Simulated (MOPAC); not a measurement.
# CH6GeN2S (SMILES N[C]1(S)[NH][GeH2]1) at 5 levels

Aim: a comparison of 5 runs (AM1, PM3, PM6, PM6-D3H4, PM7) of CH6GeN2S. 

Program for the calculation: MOPAC 23.2.5.

7 further runs of the same task are left out: 3 that didn't finish, 4 set aside as unsound or not needed.

**1. The molecule**

CH6GeN2S: 11 atoms, total charge 0, spin state singlet. SMILES: `N[C]1(S)[NH][GeH2]1`. Geometry: a rough force-field guess. This is one conformer, not always the lowest.

Bond lengths: N1–C2 1.443 Å, C2–S3 1.795 Å, C2–N4 1.347 Å, C2–Ge5 1.925 Å, N4–Ge5 1.896 Å, N1–H6 1.121 Å, N1–H7 1.034 Å, S3–H8 1.375 Å, N4–H9 1.106 Å, Ge5–H10 1.547 Å, Ge5–H11 1.517 Å. Some angles: N1–C2–S3 115.3°, N1–C2–N4 117.8°, N1–C2–Ge5 118.8°, S3–C2–N4 112.6°, S3–C2–Ge5 115.9°, N4–C2–Ge5 68.2°, C2–N4–Ge5 70.5°, C2–Ge5–N4 41.3°, C2–N1–H6 108.5°, C2–N1–H7 111.2°.

**2. The charge distribution at AM1 (COSMO ethanol) (run 1)**

mol.sdf reads:

```

     RDKit          3D

 11 11  0  0  0  0  0  0  0  0999 V2000
    0.2213    0.8004    1.2373 N   0  0  0  0  0  0  0  0  0  0  0  0
    0.1479   -0.2842    0.2887 C   0  0  1  0  0  0  0  0  0  0  0  0
    1.0568   -1.7637    0.7432 S   0  0  0  0  0  0  0  0  0  0  0  0
   -1.0528   -0.5610   -0.2563 N   0  0  0  0  0  0  0  0  0  0  0  0
    0.1036    0.1298   -1.5905 Ge  0  0  0  0  0  4  0  0  0  0  0  0
   -0.2385    1.7110    0.7737 H   0  0  0  0  0  0  0  0  0  0  0  0
    1.2021    1.0752    1.4169 H   0  0  0  0  0  0  0  0  0  0  0  0
    0.3744   -1.9298    1.9254 H   0  0  0  0  0  0  0  0  0  0  0  0
   -1.7980    0.2147    0.0026 H   0  0  0  0  0  0  0  0  0  0  0  0
   -0.3921    1.5455   -1.9694 H   0  0  0  0  0  0  0  0  0  0  0  0
    0.4407   -0.9948   -2.5510 H   0  0  0  0  0  0  0  0  0  0  0  0
  2  1  1  0
  2  3  1  6
  4  2  1  0
  5  4  1  0
  5  2  1  0
  6  1  1  0
  7  1  1  0
  8  3  1  0
  9  4  1  0
 10  5  1  0
 11  5  1  0
M  END
$$$$
```

mol.mop reads:

```
EPS=24.9 1SCF DISP ESP AM1 THREADS=1 AUX(PRECISION=6)


N   0.22130 1  0.80040 1  1.23730 1
C   0.14790 1 -0.28420 1  0.28870 1
S   1.05680 1 -1.76370 1  0.74320 1
N  -1.05280 1 -0.56100 1 -0.25630 1
Ge  0.10360 1  0.12980 1 -1.59050 1
H  -0.23850 1  1.71100 1  0.77370 1
H   1.20210 1  1.07520 1  1.41690 1
H   0.37440 1 -1.92980 1  1.92540 1
H  -1.79800 1  0.21470 1  0.00260 1
H  -0.39210 1  1.54550 1 -1.96940 1
H   0.44070 1 -0.99480 1 -2.55100 1
```

Command:

```bash
obabel mol.sdf -omop -xk "EPS=24.9 1SCF DISP ESP AM1 THREADS=1 AUX(PRECISION=6)" -O mol.mop
mopac mol.mop
```

mol.out:

```text
MOPAC v23.2.5
AM1 CALCULATION RESULTS
[...]
           Empirical Formula: C H6 N2 S Ge  =    11 atoms
      MOLECULAR POINT GROUP   :   C1
[...]
     SCF FIELD WAS ACHIEVED
[...]
                              SUM =         52.20250 KCAL/MOL = FINAL HEAT OF FORMATION
          VAN DER WAALS AREA      =        137.86 SQUARE ANGSTROMS
          TOTAL ENERGY            =       -899.71418 EV
          ELECTRONIC ENERGY       =      -1121.84974 EV
          CORE-CORE REPULSION     =        222.13556 EV
          DIELECTRIC ENERGY       =         -0.38766 EV
          COSMO AREA              =        137.86 SQUARE ANGSTROMS
          COSMO VOLUME            =        135.22 CUBIC ANGSTROMS
          IONIZATION POTENTIAL    =          9.269325 EV
          HOMO LUMO ENERGIES (EV) =         -9.269 -0.518
          NO. OF FILLED LEVELS    =         15
[...]
                             CARTESIAN COORDINATES
   1    N        0.221300000     0.800400000     1.237300000
   2    C        0.147900000    -0.284200000     0.288700000
   3    S        1.056800000    -1.763700000     0.743200000
   4    N       -1.052800000    -0.561000000    -0.256300000
   5   Ge        0.103600000     0.129800000    -1.590500000
   6    H       -0.238500000     1.711000000     0.773700000
   7    H        1.202100000     1.075200000     1.416900000
   8    H        0.374400000    -1.929800000     1.925400000
   9    H       -1.798000000     0.214700000     0.002600000
  10    H       -0.392100000     1.545500000    -1.969400000
  11    H        0.440700000    -0.994800000    -2.551000000
           Empirical Formula: C H6 N2 S Ge  =    11 atoms
[...]
              NET ATOMIC CHARGES AND DIPOLE CONTRIBUTIONS
  ATOM NO.   TYPE          CHARGE      No. of ELECS.   s-Pop       p-Pop
    1          N          -0.350508        5.3505     1.63959     3.71092
    2          C          -0.097030        4.0970     1.25190     2.84513
    3          S          -0.032950        6.0330     1.88386     4.14909
    4          N          -0.298560        5.2986     1.71783     3.58073
    5         Ge           0.042493        3.9575     0.89646     3.06105
    6          H           0.193948        0.8061     0.80605
    7          H           0.200080        0.7999     0.79992
    8          H           0.108746        0.8913     0.89125
    9          H           0.202069        0.7979     0.79793
   10          H           0.011529        0.9885     0.98847
   11          H           0.020183        0.9798     0.97982
 DIPOLE           X         Y         Z       TOTAL
 POINT-CHG.     0.327     1.712     0.442     1.798
 HYBRID        -1.071     1.568     0.790     2.056
 SUM           -0.745     3.280     1.232     3.581
[...]
 *     Error and normal termination messages reported in this calculation     *
 *                                                                            *
[...]
 * JOB ENDED NORMALLY                                                         *
[...]
```

Run time: 0.04 s. Hardware: 1 thread of Arm Neoverse N1, shared host.

Atomic charges (e):

| atom | program's own |
| --- | --- |
| N1 | -0.351 |
| C2 | -0.097 |
| S3 | -0.033 |
| N4 | -0.299 |
| Ge5 | +0.042 |
| H6 | +0.194 |
| H7 | +0.200 |
| H8 | +0.109 |
| H9 | +0.202 |
| H10 | +0.012 |
| H11 | +0.020 |

**3. Energy and forces at PM3 (run 2)**

job.mop reads:

```
DISP BONDS GRADIENTS 1SCF PM3 AUX(PRECISION=6) T=10M THREADS=1
CH6GeN2S gradient

N      0.221300 +1     0.800400 +1     1.237300 +1
C      0.147900 +1    -0.284200 +1     0.288700 +1
S      1.056800 +1    -1.763700 +1     0.743200 +1
N     -1.052800 +1    -0.561000 +1    -0.256300 +1
Ge     0.103600 +1     0.129800 +1    -1.590500 +1
H     -0.238500 +1     1.711000 +1     0.773700 +1
H      1.202100 +1     1.075200 +1     1.416900 +1
H      0.374400 +1    -1.929800 +1     1.925400 +1
H     -1.798000 +1     0.214700 +1     0.002600 +1
H     -0.392100 +1     1.545500 +1    -1.969400 +1
H      0.440700 +1    -0.994800 +1    -2.551000 +1
```

Command:

```bash
mopac job.mop
```

job.out:

```text
MOPAC v23.2.5
PM3 CALCULATION RESULTS
[...]
           Empirical Formula: C H6 N2 S Ge  =    11 atoms
      MOLECULAR POINT GROUP   :   C1
[...]
     SCF FIELD WAS ACHIEVED
[...]
                              SUM =         72.04109 KCAL/MOL = FINAL HEAT OF FORMATION
          TOTAL ENERGY            =       -806.77012 EV
          ELECTRONIC ENERGY       =      -2904.76276 EV
          CORE-CORE REPULSION     =       2097.99264 EV
          COSMO AREA              =        137.86 SQUARE ANGSTROMS
          COSMO VOLUME            =        135.22 CUBIC ANGSTROMS
          GRADIENT NORM           =        242.33906          =       73.06797 PER ATOM
          IONIZATION POTENTIAL    =          9.301231 EV
          HOMO LUMO ENERGIES (EV) =         -9.301 -1.664
          NO. OF FILLED LEVELS    =         15
          MOLECULAR WEIGHT        =        150.7218         POINT GROUP:  C1
[...]
                             CARTESIAN COORDINATES
   1    N        0.221300000     0.800400000     1.237300000
   2    C        0.147900000    -0.284200000     0.288700000
   3    S        1.056800000    -1.763700000     0.743200000
   4    N       -1.052800000    -0.561000000    -0.256300000
   5   Ge        0.103600000     0.129800000    -1.590500000
   6    H       -0.238500000     1.711000000     0.773700000
   7    H        1.202100000     1.075200000     1.416900000
   8    H        0.374400000    -1.929800000     1.925400000
   9    H       -1.798000000     0.214700000     0.002600000
  10    H       -0.392100000     1.545500000    -1.969400000
  11    H        0.440700000    -0.994800000    -2.551000000
           Empirical Formula: C H6 N2 S Ge  =    11 atoms
[...]
              NET ATOMIC CHARGES AND DIPOLE CONTRIBUTIONS
  ATOM NO.   TYPE          CHARGE      No. of ELECS.   s-Pop       p-Pop
    1          N          -0.017279        5.0173     1.48089     3.53639
    2          C          -0.261659        4.2617     1.24241     3.01925
    3          S           0.062973        5.9370     1.90023     4.03680
    4          N          -0.067315        5.0673     1.58596     3.48135
    5         Ge           0.204570        3.7954     0.60230     3.19313
    6          H           0.048350        0.9516     0.95165
    7          H           0.074076        0.9259     0.92592
    8          H           0.030349        0.9697     0.96965
    9          H           0.103643        0.8964     0.89636
   10          H          -0.120664        1.1207     1.12066
   11          H          -0.057045        1.0570     1.05704
 DIPOLE           X         Y         Z       TOTAL
 POINT-CHG.     0.196     0.049     1.085     1.104
 HYBRID        -0.651     2.225     0.443     2.360
 SUM           -0.455     2.273     1.528     2.777
[...]
 * JOB ENDED NORMALLY *
[...]
```

Wall time 0.04 s (1 thread of Arm Neoverse N1, shared host).

Run 3 isn't shown in full; the table further down has it.

**4. Energy and forces at PM6-D3H4 (run 4)**

input.mop reads:

```
PM6-D3H4 1SCF BONDS GRADIENTS DISP THREADS=1 AUX(PRECISION=6)
CH6GeN2S charge 0

N      0.221300 1     0.800400 1     1.237300 1
C      0.147900 1    -0.284200 1     0.288700 1
S      1.056800 1    -1.763700 1     0.743200 1
N     -1.052800 1    -0.561000 1    -0.256300 1
Ge     0.103600 1     0.129800 1    -1.590500 1
H     -0.238500 1     1.711000 1     0.773700 1
H      1.202100 1     1.075200 1     1.416900 1
H      0.374400 1    -1.929800 1     1.925400 1
H     -1.798000 1     0.214700 1     0.002600 1
H     -0.392100 1     1.545500 1    -1.969400 1
H      0.440700 1    -0.994800 1    -2.551000 1
```

Command:

```bash
mopac input.mop
```

input.out:

```text
MOPAC v23.2.5
PM6-D3H4 CALCULATION RESULTS
[...]
           Empirical Formula: C H6 N2 S Ge  =    11 atoms
      MOLECULAR POINT GROUP   :   C1
[...]
     SCF FIELD WAS ACHIEVED
[...]
                              SUM =         67.02015 KCAL/MOL = FINAL HEAT OF FORMATION
          TOTAL ENERGY            =       -815.70067 EV
          ELECTRONIC ENERGY       =      -2989.01688 EV
          CORE-CORE REPULSION     =       2173.31621 EV
          COSMO AREA              =        137.86 SQUARE ANGSTROMS
          COSMO VOLUME            =        135.22 CUBIC ANGSTROMS
          GRADIENT NORM           =        213.73598          =       64.44382 PER ATOM
          IONIZATION POTENTIAL    =          8.747047 EV
          HOMO LUMO ENERGIES (EV) =         -8.747 -0.551
          NO. OF FILLED LEVELS    =         15
          MOLECULAR WEIGHT        =        150.7218         POINT GROUP:  C1
[...]
                             CARTESIAN COORDINATES
   1    N        0.221300000     0.800400000     1.237300000
   2    C        0.147900000    -0.284200000     0.288700000
   3    S        1.056800000    -1.763700000     0.743200000
   4    N       -1.052800000    -0.561000000    -0.256300000
   5   Ge        0.103600000     0.129800000    -1.590500000
   6    H       -0.238500000     1.711000000     0.773700000
   7    H        1.202100000     1.075200000     1.416900000
   8    H        0.374400000    -1.929800000     1.925400000
   9    H       -1.798000000     0.214700000     0.002600000
  10    H       -0.392100000     1.545500000    -1.969400000
  11    H        0.440700000    -0.994800000    -2.551000000
           Empirical Formula: C H6 N2 S Ge  =    11 atoms
[...]
              NET ATOMIC CHARGES AND DIPOLE CONTRIBUTIONS
  ATOM NO.   TYPE          CHARGE      No. of ELECS.   s-Pop       p-Pop       d-Pop
    1          N          -0.525566        5.5256     1.63165     3.89392
    2          C           0.179137        3.8209     1.09197     2.72889
    3          S          -0.174641        6.1746     1.92919     4.11670     0.12875
    4          N          -0.454365        5.4544     1.69911     3.75525
    5         Ge          -0.256679        4.2567     1.22638     3.03030
    6          H           0.231226        0.7688     0.76877
    7          H           0.243912        0.7561     0.75609
    8          H           0.211073        0.7889     0.78893
    9          H           0.246970        0.7530     0.75303
   10          H           0.123896        0.8761     0.87610
   11          H           0.175037        0.8250     0.82496
 DIPOLE           X         Y         Z       TOTAL
 POINT-CHG.     0.379     1.820     0.179     1.868
 HYBRID        -0.293     1.166    -0.445     1.282
 SUM            0.087     2.987    -0.265     3.000
[...]
 * JOB ENDED NORMALLY *
[...]
```

It took 0.04 s on 1 thread of Arm Neoverse N1, shared host.

**5. Energy and forces at PM7 (run 5)**

job.mop reads:

```
PM7 1SCF DISP GRADIENTS BONDS AUX(PRECISION=9) THREADS=1
CH6GeN2S, PM7

N 0.221300 1 0.800400 1 1.237300 1
C 0.147900 1 -0.284200 1 0.288700 1
S 1.056800 1 -1.763700 1 0.743200 1
N -1.052800 1 -0.561000 1 -0.256300 1
Ge 0.103600 1 0.129800 1 -1.590500 1
H -0.238500 1 1.711000 1 0.773700 1
H 1.202100 1 1.075200 1 1.416900 1
H 0.374400 1 -1.929800 1 1.925400 1
H -1.798000 1 0.214700 1 0.002600 1
H -0.392100 1 1.545500 1 -1.969400 1
H 0.440700 1 -0.994800 1 -2.551000 1
```

Command:

```bash
mopac job.mop
```

job.out:

```text
MOPAC v23.2.5
PM7 CALCULATION RESULTS
[...]
           Empirical Formula: C H6 N2 S Ge  =    11 atoms
      MOLECULAR POINT GROUP   :   C1
[...]
     SCF FIELD WAS ACHIEVED
[...]
                              SUM =         66.61078 KCAL/MOL = FINAL HEAT OF FORMATION
          TOTAL ENERGY            =       -838.84448 EV
          ELECTRONIC ENERGY       =      -2942.96224 EV
          CORE-CORE REPULSION     =       2104.11776 EV
          COSMO AREA              =        137.86 SQUARE ANGSTROMS
          COSMO VOLUME            =        135.22 CUBIC ANGSTROMS
          GRADIENT NORM           =        193.59366          =       58.37068 PER ATOM
          IONIZATION POTENTIAL    =          8.787987 EV
          HOMO LUMO ENERGIES (EV) =         -8.788 -1.496
          NO. OF FILLED LEVELS    =         15
          MOLECULAR WEIGHT        =        150.7218         POINT GROUP:  C1
[...]
                             CARTESIAN COORDINATES
   1    N        0.221300000     0.800400000     1.237300000
   2    C        0.147900000    -0.284200000     0.288700000
   3    S        1.056800000    -1.763700000     0.743200000
   4    N       -1.052800000    -0.561000000    -0.256300000
   5   Ge        0.103600000     0.129800000    -1.590500000
   6    H       -0.238500000     1.711000000     0.773700000
   7    H        1.202100000     1.075200000     1.416900000
   8    H        0.374400000    -1.929800000     1.925400000
   9    H       -1.798000000     0.214700000     0.002600000
  10    H       -0.392100000     1.545500000    -1.969400000
  11    H        0.440700000    -0.994800000    -2.551000000
           Empirical Formula: C H6 N2 S Ge  =    11 atoms
[...]
              NET ATOMIC CHARGES AND DIPOLE CONTRIBUTIONS
  ATOM NO.   TYPE          CHARGE      No. of ELECS.   s-Pop       p-Pop       d-Pop
    1          N          -0.601421        5.6014     1.67999     3.92143
    2          C           0.150659        3.8493     1.08950     2.75985
    3          S          -0.071196        6.0712     1.89427     4.05785     0.11907
    4          N          -0.540140        5.5401     1.73780     3.80234
    5         Ge          -0.183831        4.1838     0.96842     3.21541
    6          H           0.268512        0.7315     0.73149
    7          H           0.281620        0.7184     0.71838
    8          H           0.185196        0.8148     0.81480
    9          H           0.291010        0.7090     0.70899
   10          H           0.074568        0.9254     0.92543
   11          H           0.145025        0.8550     0.85498
 DIPOLE           X         Y         Z       TOTAL
 POINT-CHG.     1.051     1.531     0.598     1.951
 HYBRID        -0.731     1.449     0.046     1.624
 SUM            0.320     2.981     0.644     3.066
[...]
 * JOB ENDED NORMALLY *
[...]
```

Run time: 0.04 s. Hardware: 1 thread of Arm Neoverse N1, shared host.

**6. The series**

| run | level | task | dielectric constant | heat of formation (kcal/mol) | dipole moment (D) | HOMO energy (eV) | LUMO energy (eV) | wall time |
| --- | --- | --- | --- | --- | --- | --- | --- | --- |
| 1 | AM1 (COSMO ethanol) | properties | 24.9 | 52.20 | 3.58 | -9.27 | -0.52 | 0.04 s |
| 2 | PM3 | gradient | – | 72.04 | 2.78 | -9.30 | -1.66 | 0.04 s |
| 3 | PM6 | gradient | – | 65.23 | 3.00 | -8.75 | -0.55 | 0.04 s |
| 4 | PM6-D3H4 | gradient | – | 67.02 | 3.00 | -8.75 | -0.55 | 0.04 s |
| 5 | PM7 | gradient | – | 66.61 | 3.07 | -8.79 | -1.50 | 0.04 s |

**7. Summary of results**

| quantity | value |
| --- | --- |
| run 5: total energy | -30.82697 Eh |
| run 5: dipole moment | 3.07 D |
| run 5: HOMO energy | -8.79 eV |
| run 5: LUMO energy | -1.50 eV |
| run 5: HOMO–LUMO gap | 7.29 eV |
| run 5: dispersion energy | -1.83 kJ/mol |
| run 5: heat of formation at this unrelaxed shape | 66.6 kcal/mol |
| run 5: largest force on an atom | 5.060 eV/Å |

What this shows: The dipole moment (its size) runs from 2.78 D (PM3) to 3.58 D (AM1). The two ends differ in method and solvent. The HOMO–LUMO gap runs from 7.29 eV (PM7) to 8.75 eV (AM1). Force-field and semi-empirical energies have zeros of their own, so their totals don't compare. All runs together took 0.2 s, the longest 0.04 s.
